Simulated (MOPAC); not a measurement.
# SiCl3 (SMILES Cl[Si](Cl)Cl) at PM6-D3

Aim: the adiabatic ionisation energy of SiCl3 at PM6-D3, from 2 runs. 

The results are computed with MOPAC 23.2.5.

12 further runs of the same task are left out: 12 set aside as unsound or not needed.

## Step 1: Starting point

The species is SiCl3 (4 atoms), meant as a doublet with charge 0. As SMILES, `Cl[Si](Cl)Cl`. All atoms were displaced at random from a relaxed shape. The run starts from this shape.

Bond lengths: Cl1–Si2 2.056 Å, Si2–Cl3 2.045 Å, Si2–Cl4 2.047 Å. Angles: Cl1–Si2–Cl3 108.8°, Cl1–Si2–Cl4 110.3°, Cl3–Si2–Cl4 109.1°.

## Step 2: A structure relaxation at PM6-D3

The input, job.mop:

```
PM6-D3 MULLIK PRECISE GNORM=0.02 UHF DISP DOUBLET CYCLES=300 AUX(PRECISION=6) T=10M THREADS=1
Cl3Si

Cl    -1.525338 1    -0.610972 1     1.051161 1
Si     0.108933 1     0.395259 1     0.313765 1
Cl     1.693592 1    -0.894645 1     0.226983 1
Cl    -0.282806 1     1.104361 1    -1.566306 1
```

The run is started by

```bash
$ mopac job.mop
```

job.out:

```text
MOPAC v23.2.5
PM6-D3 CALCULATION RESULTS
[...]
 *  GNORM      - EXIT WHEN GRADIENT NORM DROPS BELOW 0.020
[...]
           Empirical Formula: Cl3 Si  =     4 atoms
      MOLECULAR POINT GROUP   :   Cs
[...]
 CYCLE:     1 TIME:   0.023 TIME LEFT: 10.00M  GRAD.:    34.321 HEAT: -73.61548
[...]
 CYCLE:    17 TIME:   0.008 TIME LEFT: 10.00M  GRAD.:     0.020 HEAT: -82.01795
[...]
     SCF FIELD WAS ACHIEVED
[...]
                              SUM =        -82.01795 KCAL/MOL = FINAL HEAT OF FORMATION
          TOTAL ENERGY            =       -839.13827 EV
          ELECTRONIC ENERGY       =      -1848.77125 EV
          CORE-CORE REPULSION     =       1009.63298 EV
          COSMO AREA              =        128.28 SQUARE ANGSTROMS
          COSMO VOLUME            =        118.81 CUBIC ANGSTROMS
          GRADIENT NORM           =          0.01996          =       0.00998 PER ATOM
          IONIZATION POTENTIAL    =          7.724594 EV
          ALPHA SOMO LUMO (EV)    =         -7.725 -0.830
          BETA  SOMO LUMO (EV)    =        -11.425 -2.171
          NO. OF ALPHA ELECTRONS  =         13
          NO. OF BETA  ELECTRONS  =         12
          MOLECULAR WEIGHT        =        134.4445         POINT GROUP:  D3h
[...]
                             CARTESIAN COORDINATES
   1   Cl       -1.551828472    -0.506617706     1.172800520
   2   Si       -0.004708525    -0.012714065    -0.002357550
   3   Cl        1.804542426    -0.806776688     0.336437793
   4   Cl       -0.266119273     1.275254971    -1.516035320
           Empirical Formula: Cl3 Si  =     4 atoms
      MOLECULAR POINT GROUP   :   D3h
[...]
              NET ATOMIC CHARGES AND DIPOLE CONTRIBUTIONS
  ATOM NO.   TYPE          CHARGE      No. of ELECS.   s-Pop       p-Pop       d-Pop
    1         Cl          -0.126424        7.1264     1.99270     5.13186     0.00186
    2         Si           0.379321        3.6207     1.42823     1.29171     0.90074
    3         Cl          -0.126492        7.1265     1.99270     5.13193     0.00186
    4         Cl          -0.126405        7.1264     1.99270     5.13184     0.00186
 DIPOLE           X         Y         Z       TOTAL
 POINT-CHG.    -0.001     0.000    -0.000     0.001
 HYBRID         0.000    -0.000     0.000     0.000
 SUM           -0.001     0.000    -0.000     0.001
[...]
                    (S**2)  =    0.753604
[...]
 * JOB ENDED NORMALLY *
[...]
```

Run time: 0.26 s. Hardware: 1 thread of AMD EPYC 7R43 (Zen 3), shared host.

Step by step:

```
step  energy from the first frame kept (eV)  largest force (eV/Å)
   0                                 0.0000                1.2810
   1                                -0.0789                1.3291
   2                                -0.2270                1.0794
   3                                -0.3362                0.5391
   4                                -0.3513                0.3311
   5                                -0.3556                0.1150
   6                                -0.3579                0.1201
   7                                -0.3604                0.1024
   8                                -0.3617                0.1102
   9                                -0.3633                0.0870
  10                                -0.3640                0.0515
  11                                -0.3643                0.0219
  12                                -0.3644                0.0014
  13                                -0.3644                0.0010
  14                                -0.3644                0.0008
  15                                -0.3644                0.0007
  16                                -0.3644                0.0006
```

After the run. Bond lengths: Cl1–Si2 2.005 Å, Si2–Cl3 2.005 Å, Si2–Cl4 2.005 Å. Angles: Cl1–Si2–Cl3 120.0°, Cl1–Si2–Cl4 120.0°, Cl3–Si2–Cl4 120.0°.

## Step 3: The singlet cation: a structure relaxation at PM6-D3

The input, run.mop:

```
PM6-D3 CHARGE=1 CYCLES=300 DISP GNORM=0.05 AUX(PRECISION=6) T=10M THREADS=1
Cl3Si charge 1

Cl    -1.551828 +1    -0.506618 +1     1.172801 +1
Si    -0.004709 +1    -0.012714 +1    -0.002358 +1
Cl     1.804542 +1    -0.806777 +1     0.336438 +1
Cl    -0.266119 +1     1.275255 +1    -1.516035 +1
```

The run is started by

```bash
$ mopac run.mop
```

run.out:

```text
MOPAC v23.2.5
PM6-D3 CALCULATION RESULTS
[...]
 *  GNORM      - EXIT WHEN GRADIENT NORM DROPS BELOW 0.050
[...]
           Empirical Formula: Cl3 Si  =     4 atoms
      MOLECULAR POINT GROUP   :   D3h
[...]
 CYCLE:     1 TIME:   0.016 TIME LEFT: 10.00M  GRAD.:    41.471 HEAT:  93.88021
[...]
 CYCLE:    14 TIME:   0.008 TIME LEFT: 10.00M  GRAD.:     0.046 HEAT:  91.93232
[...]
     SCF FIELD WAS ACHIEVED
[...]
                              SUM =         91.93232 KCAL/MOL = FINAL HEAT OF FORMATION
          TOTAL ENERGY            =       -831.59629 EV
          ELECTRONIC ENERGY       =      -1861.80095 EV
          CORE-CORE REPULSION     =       1030.20466 EV
          COSMO AREA              =        125.56 SQUARE ANGSTROMS
          COSMO VOLUME            =        116.29 CUBIC ANGSTROMS
          GRADIENT NORM           =          0.04612          =       0.02306 PER ATOM
          IONIZATION POTENTIAL    =         16.440675 EV
          HOMO LUMO ENERGIES (EV) =        -16.441 -7.375
          NO. OF FILLED LEVELS    =         12
          MOLECULAR WEIGHT        =        134.4445         POINT GROUP:  D3h
[...]
                             CARTESIAN COORDINATES
   1   Cl       -1.511593340    -0.493778911     1.141983307
   2   Si       -0.004346714    -0.012259597    -0.002103337
   3   Cl        1.757577849    -0.786467892     0.327801538
   4   Cl       -0.259711963     1.241702362    -1.476807508
           Empirical Formula: Cl3 Si  =     4 atoms
      MOLECULAR POINT GROUP   :   D3h
[...]
              NET ATOMIC CHARGES AND DIPOLE CONTRIBUTIONS
  ATOM NO.   TYPE          CHARGE      No. of ELECS.   s-Pop       p-Pop       d-Pop
    1         Cl           0.038865        6.9611     1.99366     4.96481     0.00267
    2         Si           0.883350        3.1167     0.98949     1.28557     0.84159
    3         Cl           0.038864        6.9611     1.99366     4.96481     0.00267
    4         Cl           0.038921        6.9611     1.99366     4.96475     0.00267
 DIPOLE           X         Y         Z       TOTAL
 POINT-CHG.     0.001     0.002     0.000     0.002
 HYBRID         0.001     0.001     0.001     0.002
 SUM            0.001     0.004     0.001     0.004
[...]
 * JOB ENDED NORMALLY *
[...]
```

Wall time 0.14 s (1 thread of AMD EPYC 7R43 (Zen 3), shared host).

Steps, from the record of the run:

```
step  energy from the first frame kept (eV)  largest force (eV/Å)
   0                                 0.0000                1.0388
   1                                -0.0731                0.7310
   2                                -0.0775                0.5655
   3                                -0.0821                0.2141
   4                                -0.0830                0.0986
   5                                -0.0834                0.0643
   6                                -0.0843                0.0959
   7                                -0.0844                0.0283
   8                                -0.0845                0.0125
   9                                -0.0845                0.0052
  10                                -0.0845                0.0039
  11                                -0.0845                0.0039
  12                                -0.0845                0.0018
  13                                -0.0845                0.0015
```

After the run. Bond lengths: Cl1–Si2 1.953 Å, Si2–Cl3 1.953 Å, Si2–Cl4 1.953 Å. Angles: Cl1–Si2–Cl3 120.0°, Cl1–Si2–Cl4 120.0°, Cl3–Si2–Cl4 120.0°.

## Step 4: Outcome

Level: PM6-D3.

```
                                                               quantity           value
                                 run 1, PM6-D3: total energy at the end    -30.83776 Eh
                                           run 1, PM6-D3: dipole moment          0.00 D
                              run 1, PM6-D3: HOMO energy (over α and β)        -7.72 eV
                              run 1, PM6-D3: LUMO energy (over α and β)        -2.17 eV
                                       run 1, PM6-D3: dispersion energy    -4.47 kJ/mol
                                       run 1, PM6-D3: heat of formation  -82.0 kcal/mol
                                                    run 1, PM6-D3: ⟨S²⟩           0.754
                                singlet cation: total energy at the end    -30.56060 Eh
                                            singlet cation: HOMO energy       -16.44 eV
                                            singlet cation: LUMO energy        -7.38 eV
                                          singlet cation: HOMO–LUMO gap         9.07 eV
                                      singlet cation: dispersion energy    -4.36 kJ/mol
                                      singlet cation: heat of formation   91.9 kcal/mol
adiabatic ionisation energy (to the singlet cation, no zero-point term)        7.543 eV
```

**Reading.** The adiabatic ionisation energy (to the singlet cation, no zero-point term) is 7.54 eV (174 kcal/mol). The optimisation (run 1, PM6-D3) took 16 steps and changed the energy by -0.364 eV. The optimisation (singlet cation) took 13 steps and changed the energy by -0.084 eV.
